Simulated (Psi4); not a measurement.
# GeH2ClO (SMILES [O][GeH2][Cl]) at UPBE/def2-SVPD

Aim: the vertical electron affinity of GeH2ClO at UPBE/def2-SVPD, from 2 runs. 

The calculation is run with Psi4 1.11.

8 further runs of the same task are left out: 6 that didn't finish, 2 set aside as unsound or not needed.

### 1 The system as given

GeH2ClO: 5 atoms, total charge 0, spin state doublet. As SMILES, `[O][GeH2][Cl]`. The shape is that of a PBE0-D4/def2-TZVP optimisation.

Bond lengths: O1–Ge2 1.781 Å, Ge2–Cl3 2.144 Å, Ge2–H4 1.531 Å, Ge2–H5 1.531 Å. Angles: O1–Ge2–Cl3 110.8°, O1–Ge2–H4 106.5°, O1–Ge2–H5 106.5°, Cl3–Ge2–H4 108.2°, Cl3–Ge2–H5 108.2°, H4–Ge2–H5 116.7°.

### 2 Energy and gradient at UPBE/def2-SVPD

The input, clgeh2o.in:

```
memory 2.2 GB

molecule mol {
  0 2
  O     -0.272400    -0.591800     1.625500
  Ge     0.123700    -0.081200    -0.034500
  Cl    -1.347100     1.290100    -0.778900
  H      0.081000    -1.343800    -0.899000
  H      1.464600     0.653000     0.045400
  units angstrom
  symmetry c1
}

set {
  reference            uks
  puream               true
  e_convergence        1e-09
  d_convergence        1e-08
  scf_type             pk
  dft_radial_points    99
  dft_spherical_points 590
  maxiter              100
}

energy_value, wavefunction = gradient("pbe/def2-SVPD", return_wfn=True)
oeprop(wavefunction, "MAYER_INDICES", "LOWDIN_CHARGES", "MULLIKEN_CHARGES")
print_variables()
```

Started as:

```console
$ psi4 clgeh2o.in clgeh2o.out -n 1
```

clgeh2o.out:

```text
[...]
  Running in c1 symmetry.
[...]
  Nuclear repulsion =  264.047620248749411
[...]
  Multiplicity = 2
[...]
  Nalpha       = 30
  Nbeta        = 29
[...]
    Number of basis functions: 104
[...]
   @UKS iter   1: -2610.58250581813218   -1.19739e+00   2.56006e-02 ADIIS/DIIS
[...]
   @UKS iter  16: -2612.56259115943249   -2.72848e-12   4.34954e-09 DIIS
[...]
   @S^2 Observed:                7.534786912E-01
[...]
    Orbital Energies [Eh]
    ---------------------
    Alpha Occupied:
       1A   -397.083744     2A   -100.657442     3A    -49.213065
       4A    -43.840500     5A    -43.840119     6A    -43.839705
       7A    -18.829589     8A     -9.190171     9A     -7.019089
      10A     -7.011387    11A     -7.011115    12A     -6.035318
      13A     -4.254436    14A     -4.252826    15A     -4.250625
      16A     -1.163682    17A     -1.159873    18A     -1.157541
      19A     -1.155930    20A     -1.155827    21A     -0.881388
      22A     -0.758403    23A     -0.522302    24A     -0.396142
      25A     -0.372190    26A     -0.360725    27A     -0.335810
      28A     -0.299753    29A     -0.290558    30A     -0.288901
    Alpha Virtual:
[...]
  @UKS Final Energy: -2612.56259115943249
   => Energetics <=
    Nuclear Repulsion Energy =            264.0476202487494106
    One-Electron Energy =               -4159.0355716884487265
    Two-Electron Energy =                1398.3608199507398240
    DFT Exchange-Correlation Energy =    -115.9354596704728806
    Empirical Dispersion Energy =           0.0000000000000000
    VV10 Nonlocal Energy =                  0.0000000000000000
    Total Energy =                      -2612.5625911594324862
[...]
 Multipole Moments:
 ------------------------------------------------------------------------------------
     Multipole            Electronic (a.u.)      Nuclear  (a.u.)        Total (a.u.)
 ------------------------------------------------------------------------------------
 L = 1.  Multiply by 2.5417464519 to convert [e a0] to [Debye]
 Dipole X            :          1.8879300           -1.1800896            0.7078403
 Dipole Y            :         -1.0692911            0.8482108           -0.2210803
 Dipole Z            :         -0.5057711           -0.0640067           -0.5697778
 Magnitude           :                                                    0.9351797
[...]
  -Total Gradient:
     Atom            X                  Y                   Z
    ------   -----------------  -----------------  -----------------
       1       -0.000112000038     0.002743540289    -0.005635677901
       2       -0.003387517887     0.004040712877    -0.003610701492
       3        0.008821566546    -0.008983142324     0.006072502867
       4       -0.000326528939     0.004497262986     0.003221060344
       5       -0.005031575694    -0.002297751752     0.000004327617
[...]
  Mulliken Charges: (a.u.)
   Center  Symbol    Alpha    Beta     Spin     Total
       1     O     4.77328  3.84044  0.93285 -0.61372
       2    GE    15.50692 15.57136 -0.06444  0.92173
       3    CL     8.73419  8.73609 -0.00190 -0.47028
       4     H     0.49280  0.42606  0.06674  0.08115
       5     H     0.49281  0.42606  0.06675  0.08113
   Total alpha = 30.00000, Total beta = 29.00000, Total charge = -0.00000
  Lowdin Charges: (a.u.)
   Center  Symbol    Alpha    Beta     Spin     Total
       1     O     4.64717  3.77306  0.87411 -0.42023
[...]
```

It took 26 s on 1 thread of Intel Xeon 6975P-C (Granite Rapids), shared host; peak memory 0.81 GiB.

### 3 The singlet anion

The input, clgeh2o.py:

```python
import psi4

psi4.set_memory('2200 MB')
psi4.set_num_threads(1)
psi4.set_output_file('clgeh2o.out', False)

geom = psi4.geometry("""
-1 1
O     -0.272400    -0.591800     1.625500
Ge     0.123700    -0.081200    -0.034500
Cl    -1.347100     1.290100    -0.778900
H      0.081000    -1.343800    -0.899000
H      1.464600     0.653000     0.045400
units angstrom
symmetry c1
""")

psi4.set_options({
    'basis': 'def2-SVPD',
    'puream': True,
    'e_convergence': 1e-09,
    'd_convergence': 1e-08,
    'scf_type': 'pk',
    'dft_radial_points': 99,
    'dft_spherical_points': 590,
})

result, w = psi4.gradient("PBE", molecule=geom, return_wfn=True)
psi4.oeprop(w, "WIBERG_LOWDIN_INDICES", "LOWDIN_CHARGES", "QUADRUPOLE")
print('gradient / Eh bohr^-1')
print(result.np.round(6))
print(f'energy = {w.energy():.10f} Eh')
for k, v in sorted(psi4.core.scalar_variables().items()):
    print(f'{k:45s} {v:18.10f}')
```

Started as:

```console
$ python clgeh2o.py
```

clgeh2o.out, cut to the lines that bear on the results:

```text
[...]
  Running in c1 symmetry.
[...]
  Nuclear repulsion =  264.047620248749411
[...]
  Multiplicity = 1
[...]
  Nalpha       = 30
  Nbeta        = 30
[...]
    Number of basis functions: 104
[...]
   @RKS iter   1: -2610.86816600367683   -1.48305e+00   2.54242e-02 DIIS/ADIIS
[...]
   @RKS iter  15: -2612.67563894033765   -2.31921e-11   4.58257e-09 DIIS
[...]
  @RKS Final Energy: -2612.67563894033765
   => Energetics <=
    Nuclear Repulsion Energy =            264.0476202487494106
    One-Electron Energy =               -4172.7931384530793366
    Two-Electron Energy =                1412.2632025662846900
    DFT Exchange-Correlation Energy =    -116.1933233022924981
    Empirical Dispersion Energy =           0.0000000000000000
    VV10 Nonlocal Energy =                  0.0000000000000000
    Total Energy =                      -2612.6756389403376488
[...]
  -Total Gradient:
     Atom            X                  Y                   Z
    ------   -----------------  -----------------  -----------------
       1       -0.005661863561    -0.010093887437     0.029644570124
       2       -0.006164167118     0.041628722461    -0.079023390263
       3        0.025069484568    -0.026997255630     0.020354620840
       4       -0.002204321059     0.004133341120     0.017564659857
       5       -0.011072802479    -0.008670173481     0.011507291960
[...]
 Multipole Moments:
 ------------------------------------------------------------------------------------
     Multipole            Electronic (a.u.)      Nuclear  (a.u.)        Total (a.u.)
 ------------------------------------------------------------------------------------
 L = 1.  Multiply by 2.5417464519 to convert [e a0] to [Debye]
 Dipole X            :          1.6045300           -1.1800896            0.4244403
 Dipole Y            :         -0.3308935            0.8482108            0.5173172
 Dipole Z            :         -1.6518637           -0.0640067           -1.7158704
 Magnitude           :                                                    1.8417323
 L = 2.  Multiply by 1.3450342976 to convert [e a0^2] to [Debye ang]
 Quadrupole XX       :       -131.0253575           98.5465368          -32.4788207
 Quadrupole XY       :         83.7889858          -82.5578142            1.2311716
[...]
```

On the terminal:

```text
gradient / Eh bohr^-1
[[-0.005662 -0.010094  0.029645]
 [-0.006164  0.041629 -0.079023]
 [ 0.025069 -0.026997  0.020355]
 [-0.002204  0.004133  0.017565]
 [-0.011073 -0.00867   0.011507]]
energy = -2612.6756389403 Eh
CURRENT ENERGY                                  -2612.6756389403
CURRENT REFERENCE ENERGY                        -2612.6756389403
DD SOLVATION ENERGY                                 0.0000000000
DFT FUNCTIONAL TOTAL ENERGY                     -2612.6756389403
DFT TOTAL ENERGY                                -2612.6756389403
DFT VV10 ENERGY                                     0.0000000000
DFT XC ENERGY                                    -116.1933233023
GRID ELECTRONS ALPHA                               29.9999992796
GRID ELECTRONS BETA                                29.9999992796
GRID ELECTRONS TOTAL                               59.9999985591
NUCLEAR REPULSION ENERGY                          264.0476202487
ONE-ELECTRON ENERGY                             -4172.7931384531
PCM POLARIZATION ENERGY                             0.0000000000
PE ENERGY                                           0.0000000000
SCF ITERATION ENERGY                            -2612.6756389403
SCF ITERATIONS                                     15.0000000000
SCF TOTAL ENERGY                                -2612.6756389403
TWO-ELECTRON ENERGY                              1412.2632025663
XC GRID RADIAL POINTS                              99.0000000000
XC GRID SPHERICAL POINTS                          590.0000000000
XC GRID TOTAL POINTS                           280295.0000000000
```

Run time: 18 s. Hardware: 1 thread of Intel Xeon 6975P-C (Granite Rapids), shared host; peak memory 0.81 GiB.

### 4 Outcome

Level: UPBE/def2-SVPD.

| quantity | value |
| --- | --- |
| doublet GeH2ClO: total energy | -2612.56259 Eh |
| doublet GeH2ClO: dipole moment | 2.38 D |
| doublet GeH2ClO: HOMO energy (highest over α and β) | -7.39 eV |
| doublet GeH2ClO: LUMO energy (lowest over α and β) | -6.59 eV |
| doublet GeH2ClO: ⟨S²⟩ | 0.753 |
| doublet GeH2ClO: largest force on an atom | 0.719 eV/Å |
| singlet anion: total energy | -2612.67564 Eh |
| singlet anion: HOMO energy | 0.41 eV |
| singlet anion: LUMO energy | 3.61 eV |
| singlet anion: HOMO–LUMO gap (to an unbound level, set by the basis) | 3.21 eV |
| singlet anion: largest force on an atom | 4.604 eV/Å |
| vertical electron affinity (to the singlet anion) | 3.076 eV |

At fixed nuclei the extra electron is bound by 3.08 eV (71 kcal/mol). The largest force (doublet GeH2ClO) is 0.72 eV/Å: the shape isn't a stationary point for this species at this level. The HOMO (singlet anion) lies at positive energy, 0.41 eV, as semi-local functionals often give for anions; only total energies tell whether the electron is bound.
